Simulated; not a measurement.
# CsH (rocksalt type): the dielectric function from several functionals, part 2 of 2

Aim: the dielectric function of CsH (rocksalt type) in the independent-particle picture, and how it depends on the functional and on the gap. The runs, in order: HSE06 for the gap; optics with PBE on 6×6×6; optics with r2SCAN on 6×6×6; optics with PBE and scissors to the HSE06 gap on 6×6×6; optics with PBE with spin-orbit coupling on 4×4×4.

Plane waves, PAW; no local fields, no excitons; no spin-orbit coupling unless a run is so named. Earlier steps stand in the parts before.

### Step 5. Optics, PBE + 0.93 eV scissors

The scissors of 0.929 eV comes from the difference of HSE06 and PBE direct gaps in separate runs.

The input, input.yaml:

```yaml
crystal:
  lattice:
    - [0.0, 3.1892664561, 3.1892664561]
    - [3.1892664561, 0.0, 3.1892664561]
    - [3.1892664561, 3.1892664561, 0.0]
  atoms:
    - { symbol: Cs, position: [0.0, 0.0, 0.0] }
    - { symbol: H, position: [0.5, 0.5, 0.5] }
kpoints:
  mp_grid: { grid: [6, 6, 6] }
hamiltonian:
  xc: pbe
scf:
  occupations: { method: fixed }
output:
  optics:
    e_range: [0, 15]
    de: 0.05
    sigma: 0.1
    bands: { spectra_wanted_up_to: 15 }
    scissors: 0.929
  write_density: true
  write_potential: true
  elf: true
  volumetric_format: npy
```

Started as:

```console
> dft run input.yaml --threads 4 --pin off --max-ram 3686MiB --backend cpu --events-out ev --progress --plain --runs-dir out
```

What it wrote:

```text
Warning: RAYON_NUM_THREADS=4 ignored (pool sized by the plan → 4); use --threads N
Engine: dft, aarch64-unknown-linux-gnu
Pseudopotentials: kind: paw
Pseudopotential: Cs, paw, valence charge 9, recommended cutoff 420 eV (normal), Cs.paw
Pseudopotential: H, paw, valence charge 1, recommended cutoff 420 eV (normal), H.paw
Functional definition: PBE
  parameter kappa = 0.804
  parameter beta = 0.06672455060314922
  exchange = pbe_x(kappa = kappa, mu = beta*pi^2/3)
  correlation = pbe_c(beta = beta)
Crystal: 2 atoms, lattice volume = 64.879 Å³
Basis set: ecut = 420 eV, 1243 PW (Γ)
Bands: 9, of which v1, the nominal top of the filled ones, is band 5 counted from 1 (4 counted from 0)
Symmetry: 48 space group operations
Space group: Fm-3m (ITA 225), of the structure as read, at distance tolerance 4.0e-5 Å
k-points: 16 of 216
Non-local potential: Cs, projectors of the file, l = 0: 3, l = 1: 2, l = 2: 2, l = 3: 2
Non-local potential: H, projectors of the file, l = 0: 2, l = 1: 1
PAW form: soft (Blöchl's): semilocal exchange-correlation on the pseudo side does not see the compensation charge
PAW one-centre angular grid: Cs, 194 points (default); XC on 64 Gauss nodes
PAW one-centre angular grid: H, 110 points (default); XC on 64 Gauss nodes
Initial density: superposition of atomic densities (neutral atoms: chi_scale 0, normalization atom), corrected by the library's trained network
Initial wavefunctions: pseudopotential atomic-orbital guess
Functional: x = pbe(κ = 0.804, μ = 0.2195149727645171), c = pbe(β = 0.06672455060314922)
SCF iter   1: F=—  HF=-5686.955754 eV  |F-HF|=—  |Δ(HF+E_count)|=         —  Δρ=4.11e-4  dr2=1.71e-4  ethr=1.77e-3  ⟨swp⟩=4.3  Hψ=920  notcnv=0  defer=30
preconditioner: auto → none  [insulator: Δε(μ)=2.335 eV  Ē_g=11.466 eV  n_scr=14 (ndim 8)  ℏωp=13.0 eV  f_vac=0.018  ε∞_Penn≈2.3]
SCF iter   2: F=—  HF=-5686.956052 eV  |F-HF|=—  |Δ(HF+E_count)|=   2.98e-4  Δρ=1.93e-4  dr2=1.78e-5  ethr=1.71e-6  ⟨swp⟩=2.0  Hψ=376  notcnv=0  defer=28
SCF iter   3: F=—  HF=-5686.956076 eV  |F-HF|=—  |Δ(HF+E_count)|=   2.41e-5  Δρ=9.10e-5  dr2=3.37e-6  ethr=1.78e-7  ⟨swp⟩=1.9  Hψ=171  notcnv=0  defer=28
SCF iter   4: F=—  HF=-5686.956098 eV  |F-HF|=—  |Δ(HF+E_count)|=   2.13e-5  Δρ=2.15e-5  dr2=4.04e-7  ethr=3.37e-8  ⟨swp⟩=2.1  Hψ=234  notcnv=0  defer=28
SCF iter   5: F=—  HF=-5686.956098 eV  |F-HF|=—  |Δ(HF+E_count)|=   9.20e-8  Δρ=1.43e-5  dr2=1.67e-7  ethr=4.04e-9  ⟨swp⟩=1.8  Hψ=192  notcnv=0  defer=7
SCF iter   6: F=—  HF=-5686.956098 eV  |F-HF|=—  |Δ(HF+E_count)|=   4.31e-8  Δρ=4.06e-6  dr2=1.37e-8  ethr=1.67e-9  ⟨swp⟩=2.0  Hψ=160  notcnv=0  defer=7
SCF iter   7: F=—  HF=-5686.956098 eV  |F-HF|=—  |Δ(HF+E_count)|=   2.95e-9  Δρ=7.85e-7  dr2=5.32e-10  ethr=1.37e-10  ⟨swp⟩=2.3  Hψ=181  notcnv=0  defer=7
SCF iter   8: F=—  HF=-5686.956098 eV  |F-HF|=—  |Δ(HF+E_count)|=  1.07e-10  Δρ=1.57e-7  dr2=2.11e-11  ethr=5.32e-12  ⟨swp⟩=2.6  Hψ=198  notcnv=0  defer=7
SCF iter   9: F=-5686.956098 eV  HF=-5686.956098 eV  |F-HF|=7.28e-12  |Δ(HF+E_count)|=  1.82e-12  Δρ=3.89e-8  dr2=1.28e-12  ethr=1.00e-12  ⟨swp⟩=4.6  Hψ=699  notcnv=0
SCF 1 converged in 9 iterations: F = -5686.956098 eV  dr2 = 1.28e-12
NSCF: frozen V_eff on 16 k-points
Optics k sum: 0 of 16 k-points
[...]
NSCF: frozen V_eff on 1 k-points
NSCF: frozen V_eff on 1 k-points
output.optics: what the bands over the 23 summed would add to eps1, eps2 and the energy-loss function is held between a lower and an upper bound (6 Lanczos steps). eps1, eps2 and their loss function (loss_summed_bands) are given on every row as the summed bands alone make them. Along an axis, on a row where the two bounds hold the loss function to about 1 % of the greater of itself and 0.5 % of |1/eps|, its cell (loss_completed) is given, with the completed eps1 and eps2 that it is formed of (a cell that is left empty reads nan in the table and null in the record). The two bounds hold it so along every axis on all 301 rows up to 15.000 eV. The run works to bound the rows up to 15.000 eV and no higher ones: a peak of the loss function over that energy may be left empty with no warning. To have the run work for it, set output.optics.bands.spectra_wanted_up_to to a higher energy. perfect_screening_sum, loss_f_sum_n_eff and, beside carriers, perfect_screening_limit are those of loss_summed_bands: over the bounded function the two sums would run over rows that are not all bounded, and lack what the bands left out lay past the top of the energy grid. Bounded is said of the bands left out alone, which are those that the basis at basis.ecutwfc holds: it says nothing of that cutoff, of the k-point mesh, of what the sum inside its cells errs by (eps2_relative_error), of the factors of all_electron_strengths, nor of how far the SCF is converged. The bands left out are taken at the k-points, and what their mean over the points' cells stands off that by is in neither bound: the run's estimate of it, which the test of a row counts in, is 0.02 % of |eps| at the most among the values given; where the mean stood off by over 0.5 % the points' spread read 0.1 to 3 times that
SCF converged after 9 iterations
Free energy (F): -5686.956098 eV
Harris-Foulkes:  -5686.956098 eV  (|F-HF|=7.28e-12)
Internal energy: -5686.956098 eV  (E = F + TS)
E sigma→0 (E₀):  -5686.956098 eV
Fermi energy:    3.272932 eV
--- Per-component energies (eV) ---
  E_band       = -60.510879
  E_kinetic    = 155.410010
  E_local      = -265.519380  (includes V_loc(G=0)·N_el)
  E_nonlocal   = 31.406420
  E_hartree    = 88.841263
  E_xc         = -183.463572
  E_vxc        = -138.250613  (∫ρ·V_xc dr)
  E_paw        = -5067.122388  (= ΣΔE_a)
  E_vpaw       = -21.238731  (= ΣTr[D̂ρ^β])
  E_aug_tail   = -0.001100  (compensation charges beyond the density's cutoff)
  E_ewald      = -446.507350
  E_smearing   = -0.000000  (= −TS)
  E_closure    = 0.000000  (closes the sum)
  Σ components = -5686.956098   (vs F -5686.956098, Δ=0.00e0)
--- Band table (eV; the first three rows and the last of 16) ---
  k-point 0: bands = ["-18.1383", "-4.6060", "-4.6060", "-4.6060", "1.5865", "8.5129", "8.5129", "8.5129", "9.1632"]
  k-point 1: bands = ["-18.1193", "-4.8373", "-4.6294", "-4.6294", "1.9836", "7.6585", "8.6517", "8.6517", "8.9924"]
  k-point 2: bands = ["-18.0810", "-5.2461", "-4.6753", "-4.6753", "2.7953", "6.2706", "8.3100", "8.3100", "9.5952"]
  k-point 15: bands = ["-18.0369", "-5.2057", "-4.9891", "-4.9061", "2.4462", "6.9749", "8.1494", "8.9108", "11.5427"]
```

Run time: 3.1 s. Hardware: 4 threads of Arm Neoverse V1, shared host; peak memory 0.51 GiB.

optics.tsv begins:

```
# eps_inf(xx yy zz) = 2.949070 2.949070 2.949070
# eps_inf_bands = all
# eps_inf_summed_bands(xx yy zz) = 2.928491 2.928491 2.928491
# eps_inf_completed(xx yy zz) = 2.949070 2.949070 2.949070
# eps2_relative_error = 0.0038
# eps_inf_relative_error = 0.0044
# f_sum_n_eff(xx yy zz) = 9.566617 9.566617 9.566617 of n_electrons = 10.000000
# n_bands = 23
# n_bands_set_by = photon_energy
# valid_up_to_ev = 17.071098
# least_direct_gap_ev = 2.331453e0 at k(fractional) = 0.000000 0.000000 -0.500000, k_point = 3, channel = 0, bands = 4 5 (counted from 0)
```

The dielectric function from optics.tsv (isotropic), one row in 6 (narrow peaks fall between the rows):

```csv
E (eV),ε₂ xx,ε₁ xx
3.00,0.00,3.64
3.30,0.34,4.21
3.60,0.92,4.01
3.90,1.13,3.87
4.20,1.34,3.82
4.50,1.76,3.82
4.80,2.06,2.94
5.10,1.48,2.72
5.40,0.85,3.15
5.70,1.77,5.31
6.00,3.69,2.13
6.30,2.39,1.95
6.60,2.25,2.50
6.90,3.23,2.31
7.20,3.07,-0.01
7.50,1.30,0.48
7.80,1.20,1.71
8.10,1.49,0.96
8.40,1.34,1.26
8.70,1.07,1.15
9.00,1.01,1.31
9.30,0.88,1.26
9.60,0.79,1.58
9.90,0.80,1.54
10.20,0.61,1.59
10.50,0.54,1.77
10.80,0.36,2.04
11.10,0.35,2.54
11.40,0.78,3.05
11.70,1.20,3.27
12.00,1.79,3.63
12.30,3.08,3.70
12.60,4.17,1.26
12.90,2.06,1.10
13.20,2.31,2.23
13.50,3.69,2.21
13.80,3.03,-0.44
14.10,2.38,0.65
14.40,2.46,0.34
14.70,2.26,0.12
15.00,2.00,0.08
```

Tallest peaks of ε₂: 4.5 at 5.90 eV, 4.4 at 12.50 eV, 4.5 at 13.65 eV.

### Step 6. Optics, PBE with spin-orbit coupling

The input, input.yaml:

```yaml
crystal:
  lattice:
    - [0.0, 3.1892664561, 3.1892664561]
    - [3.1892664561, 0.0, 3.1892664561]
    - [3.1892664561, 3.1892664561, 0.0]
  atoms:
    - { symbol: Cs, position: [0.0, 0.0, 0.0] }
    - { symbol: H, position: [0.5, 0.5, 0.5] }
kpoints:
  mp_grid: { grid: [4, 4, 4] }
hamiltonian:
  xc: pbe
scf:
  occupations: { method: fixed }
  n_extra_bands: 24
magnetization:
  noncollinear: true
  spin_orbit: true
output:
  optics: { e_range: [0, 15], de: 0.05, sigma: 0.1, bands: scf }
```

Started as:

```console
> dft run input.yaml --threads 4 --pin off --max-ram 3686MiB --backend cpu --events-out ev --progress --plain --runs-dir out
```

What it wrote:

```text
Warning: RAYON_NUM_THREADS=4 ignored (pool sized by the plan → 4); use --threads N
scf.n_extra_bands = 24 over 10 filled bands (N_el = 10.0): the run solves 34 bands
[... 1 set-up line as earlier in the session ...]
Pseudopotentials: kind: paw_fr
Pseudopotential: Cs, paw_fr, valence charge 9, recommended cutoff 420 eV (normal), Cs.paw#standard-fr
Pseudopotential: H, paw_fr, valence charge 1, recommended cutoff 420 eV (normal), H.paw#standard-fr
[... 5 set-up lines as earlier in the session ...]
non-collinear run that drives no moment, with spin-orbit: no starting moment large enough to seed its density (crystal.atoms[].spin), no starting occupations that ask for one, no magnetisation constraint and no magnetic field, so the semilocal B_xc is pinned to zero
Crystal: 2 atoms, lattice volume = 64.879 Å³
Basis set: ecut = 420 eV, 1243 PW (Γ)
Bands: 34, of which v1, the nominal top of the filled ones, is band 10 counted from 1 (9 counted from 0)
Symmetry: 48 space group operations + 48 with time reversal
Magnetic group: BNS 225.117 (UNI 1619), of the structure as read, at distance tolerance 4.0e-5 Å
k-points: 8 of 64
Projection manifold: j_resolved (fully-relativistic pseudo-atomic orbitals)
Non-local potential: Cs, projectors of the file, l = 0: 3, l = 1: 4, l = 2: 4, l = 3: 4
Non-local potential: H, projectors of the file, l = 0: 2, l = 1: 2
[... 3 set-up lines as earlier in the session ...]
Initial density: superposition of atomic densities (chi_scale 0.1, normalization cell, long waves kept (reshape's long-wave potential 0.00 eV rms))
[... 2 set-up lines as earlier in the session ...]
SCF iter   1: F=—  HF=-5691.772601 eV  |F-HF|=—  |Δ(HF+E_count)|=         —  Δρ=3.87e-2  dr2=1.64e0  dr2_m=0.00e0 (ungated)  ethr=3.10e-3  |M|=0.00e0 ∫|m|=0.00e0 μB  |m|>n=0.0e0 m-floor=0.0e0 τ_xc=0.0e0  β_m=0.30  ⟨swp⟩=4.6  Hψ=532  notcnv=0  defer=144
preconditioner: auto → none  [insulator: Δε(μ)=3.703 eV  Ē_g=15.380 eV  n_scr=14 (ndim 8)  ℏωp=13.0 eV  f_vac=0.000  ε∞_Penn≈1.7]
SCF iter   2: F=—  HF=-5691.301570 eV  |F-HF|=—  |Δ(HF+E_count)|=   4.71e-1  Δρ=1.66e-2  dr2=3.69e-1  dr2_m=0.00e0 (ungated)  ethr=3.10e-3  |M|=0.00e0 ∫|m|=0.00e0 μB  |m|>n=0.0e0 m-floor=0.0e0 τ_xc=0.0e0  β_m=0.43  ⟨swp⟩=2.0  Hψ=196  notcnv=0  defer=150
SCF iter   3: F=—  HF=-5691.201505 eV  |F-HF|=—  |Δ(HF+E_count)|=   1.00e-1  Δρ=4.19e-3  dr2=8.60e-3  dr2_m=0.00e0 (ungated)  ethr=3.10e-3  |M|=0.00e0 ∫|m|=0.00e0 μB  |m|>n=0.0e0 m-floor=0.0e0 τ_xc=0.0e0  β_m=0.67  ⟨swp⟩=2.0  Hψ=194  notcnv=0  defer=152
SCF iter   4: F=—  HF=-5691.209475 eV  |F-HF|=—  |Δ(HF+E_count)|=   7.97e-3  Δρ=6.65e-4  dr2=7.06e-4  dr2_m=0.00e0 (ungated)  ethr=8.60e-5  |M|=0.00e0 ∫|m|=0.00e0 μB  |m|>n=0.0e0 m-floor=0.0e0 τ_xc=0.0e0  β_m=0.75  ⟨swp⟩=2.8  Hψ=208  notcnv=0  defer=160
SCF iter   5: F=—  HF=-5691.209635 eV  |F-HF|=—  |Δ(HF+E_count)|=   1.61e-4  Δρ=4.64e-5  dr2=1.43e-6  dr2_m=0.00e0 (ungated)  ethr=7.06e-6  |M|=0.00e0 ∫|m|=0.00e0 μB  |m|>n=0.0e0 m-floor=0.0e0 τ_xc=0.0e0  β_m=0.73  ⟨swp⟩=3.4  Hψ=110  notcnv=0  defer=160
SCF iter   6: F=—  HF=-5691.209636 eV  |F-HF|=—  |Δ(HF+E_count)|=   9.40e-7  Δρ=1.45e-5  dr2=7.47e-8  dr2_m=0.00e0 (ungated)  ethr=1.43e-8  |M|=0.00e0 ∫|m|=0.00e0 μB  |m|>n=0.0e0 m-floor=0.0e0 τ_xc=0.0e0  β_m=0.87  ⟨swp⟩=2.0  Hψ=104  notcnv=0  defer=152
SCF iter   7: F=—  HF=-5691.209637 eV  |F-HF|=—  |Δ(HF+E_count)|=   2.27e-7  Δρ=1.60e-6  dr2=2.75e-9  dr2_m=0.00e0 (ungated)  ethr=7.47e-10  |M|=0.00e0 ∫|m|=0.00e0 μB  |m|>n=0.0e0 m-floor=0.0e0 τ_xc=0.0e0  β_m=0.86  ⟨swp⟩=2.1  Hψ=97  notcnv=0  defer=152
SCF iter   8: F=—  HF=-5691.209637 eV  |F-HF|=—  |Δ(HF+E_count)|=   2.93e-9  Δρ=2.19e-7  dr2=4.83e-11  dr2_m=0.00e0 (ungated)  ethr=2.75e-11  |M|=0.00e0 ∫|m|=0.00e0 μB  |m|>n=0.0e0 m-floor=0.0e0 τ_xc=0.0e0  β_m=0.93  ⟨swp⟩=2.1  Hψ=93  notcnv=0  defer=152
SCF iter   9: F=-5691.209637 eV  HF=-5691.209637 eV  |F-HF|=1.82e-12  |Δ(HF+E_count)|=  3.82e-11  Δρ=9.71e-9  dr2=4.65e-14  dr2_m=0.00e0 (ungated)  ethr=1.00e-12  |M|=0.00e0 ∫|m|=0.00e0 μB  |m|>n=0.0e0 m-floor=0.0e0 τ_xc=0.0e0  ⟨swp⟩=14.2  Hψ=1123  notcnv=0
SCF 1 converged in 9 iterations: F = -5691.209637 eV  dr2 = 4.65e-14
Optics k sum: 0 of 8 k-points
[...]
SCF converged after 9 iterations
Magnetization: |M| = 0.0000 μB,  M = (+0.0000, +0.0000, +0.0000) μB
Absolute magnetization: 0.0000 μB (∫|m|)
  site 0: m = (+0.0000, +0.0000, +0.0000) μB, |m| = 0.0000 μB  (R = 1.32 Å)
  site 1: m = (+0.0000, +0.0000, +0.0000) μB, |m| = 0.0000 μB  (R = 1.32 Å)
Free energy (F): -5691.209637 eV
Harris-Foulkes:  -5691.209637 eV  (|F-HF|=1.82e-12)
Internal energy: -5691.209637 eV  (E = F + TS)
E sigma→0 (E₀):  -5691.209637 eV
Fermi energy:    3.275049 eV
--- Per-component energies (eV) ---
  E_band       = -60.719646
  E_kinetic    = 155.595118
  E_local      = -265.888231  (includes V_loc(G=0)·N_el)
  E_nonlocal   = 31.327296
  E_hartree    = 88.977984
  E_xc         = -183.440975
  E_vxc        = -138.213910  (∫ρ·V_xc dr)
  E_paw        = -5071.272377  (= ΣΔE_a)
  E_vpaw       = -21.494786  (= ΣTr[D̂ρ^β])
  E_aug_tail   = -0.001100  (compensation charges beyond the density's cutoff)
  E_ewald      = -446.507350
  E_smearing   = -0.000000  (= −TS)
  E_closure    = 0.000000  (closes the sum)
  Σ components = -5691.209637   (vs F -5691.209637, Δ=0.00e0)
--- Band table (eV; the first three rows and the last of 8) ---
  k-point 0: bands = ["-18.1116", "-18.1116", "-5.7833", "-5.7833", "-4.0809", "-4.0809", "-4.0809", "-4.0809", "1.5866", "1.5866", "8.4928", "8.4928", "8.4928", "8.4928", "8.5547", "8.5547", "9.1632", "9.1632", "10.2731", "10.2731", "10.2731", "10.2731", "11.7213", "11.7213", "12.5323", "12.5323", "12.5744", "12.5744", "12.5744", "12.5744", "17.7160", "17.7160", "17.7383", "17.7383"]
  k-point 1: bands = ["-18.0734", "-18.0734", "-5.9417", "-5.9417", "-4.4127", "-4.4127", "-4.1319", "-4.1319", "2.3828", "2.3828", "6.9250", "6.9250", "8.5074", "8.5074", "8.5770", "8.5770", "9.1742", "9.1742", "9.9761", "9.9761", "10.0251", "10.0251", "13.6418", "13.6418", "14.7860", "14.7860", "14.7981", "14.7981", "14.9895", "14.9895", "16.3122", "16.3122", "16.3908", "16.3908"]
  k-point 2: bands = ["-18.0345", "-18.0345", "-6.1215", "-6.1215", "-4.6574", "-4.6574", "-4.1814", "-4.1814", "3.2750", "3.2750", "5.6036", "5.6036", "8.0408", "8.0408", "8.0990", "8.0990", "10.5219", "10.5219", "11.5869", "11.5869", "11.6320", "11.6320", "12.9966", "12.9966", "13.7491", "13.7491", "13.8450", "13.8450", "16.1217", "16.1217", "17.0957", "17.0957", "17.0972", "17.0972"]
  k-point 7: bands = ["-18.0097", "-18.0097", "-6.1321", "-6.1321", "-4.6262", "-4.6262", "-4.4906", "-4.4906", "2.5605", "2.5605", "7.4459", "7.4459", "7.5767", "7.5767", "8.4981", "8.4981", "11.5791", "11.5791", "12.0129", "12.0129", "12.1640", "12.1640", "12.1953", "12.1953", "12.7584", "12.7584", "16.0424", "16.0424", "16.0685", "16.0685", "16.7127", "16.7127", "16.7248", "16.7248"]
```

It took 9.7 s on 4 threads of Arm Neoverse V1, shared host; peak memory 0.69 GiB.

From the head of optics.tsv:

```
# eps_inf(xx yy zz) = 3.199342 3.199342 3.199342
# eps_inf_bands = summed_by_request
# eps_inf_summed_bands(xx yy zz) = 3.199342 3.199342 3.199342
# eps2_relative_error = 0.0076
# eps_inf_relative_error = 0.0037
# f_sum_n_eff(xx yy zz) = 9.147705 9.147705 9.147705 of n_electrons = 10.000000
# n_bands = 34
# valid_up_to_ev = 11.455871
# least_direct_gap_ev = 2.328525e0 at k(fractional) = 0.000000 0.000000 -0.500000, k_point = 2, channel = 0, bands = 9 10 (counted from 0)
```

The dielectric function from optics.tsv (isotropic), one row in 12 (narrow peaks fall between the rows), cut at 11.4 eV, above which the bands summed leave lines out:

```
E (eV)  ε₂ xx  ε₁ xx
  2.05   0.00   3.75
  2.65   0.91   4.13
  3.25   1.33   3.92
  3.85   2.10   3.07
  4.45   0.90   3.17
  5.05   3.85   2.28
  5.65   2.21   2.51
  6.25   3.31   0.16
  6.85   1.12   1.69
  7.45   1.34   1.32
  8.05   1.02   1.37
  8.65   0.77   1.63
  9.25   0.63   1.68
  9.85   0.52   2.34
 10.45   1.12   2.98
 11.05   3.11   3.19
```

Tallest peaks of ε₂ in the range shown: 4.5 at 4.95 eV, 4.0 at 6.15 eV, 3.6 at 11.15 eV.

### Step 7. The levels side by side

```csv
level,mesh,least direct gap on the mesh (eV),ε∞,tallest peak of ε₂,time
PBE,6×6×6,2.33,3.23,4.5 at 12.70 eV,3.1 s
r2SCAN,6×6×6,2.68,2.97,4.5 at 12.20 eV,7.1 s
PBE + 0.93 eV scissors,6×6×6,3.26,2.95,4.5 at 13.65 eV,3.1 s
PBE with spin-orbit coupling,4×4×4,2.33,3.20,4.5 at 4.95 eV (complete to 11.4 eV),9.7 s
```

### Step 8. Outcome

This closing draws on all 2 parts.

| quantity | value |
| --- | --- |
| ε∞, PBE | 3.23 |
| ε∞, r2SCAN | 2.97 |
| ε∞, PBE + 0.93 eV scissors | 2.95 |
| ε∞, PBE with spin-orbit coupling | 3.20 |
| tallest peak of ε₂, PBE | 4.5 at 12.70 eV |
| tallest peak of ε₂, r2SCAN | 4.5 at 12.20 eV |
| tallest peak of ε₂, PBE + 0.93 eV scissors | 4.5 at 13.65 eV |
| tallest peak of ε₂, PBE with spin-orbit coupling | 4.5 at 4.95 eV (complete to 11.4 eV) |
| HSE06 direct gap | 3.26 eV |

In words: From PBE with spin-orbit coupling to PBE + 0.93 eV scissors the direct gap grows from 2.33 to 3.26 eV, and ε∞ goes from 3.20 to 2.95; the spin-orbit run sums fewer bands, so its ε∞ isn't like for like. Spin-orbit coupling moves the direct gap by -0.00 eV; ε∞ doesn't compare between these two runs, as the bands summed differ. The meshes differ between the runs, and peak heights and places move with the mesh, so part of any difference isn't the level's. Local fields and excitons are left out: both change ε∞, and without excitons the onset lacks its lines.
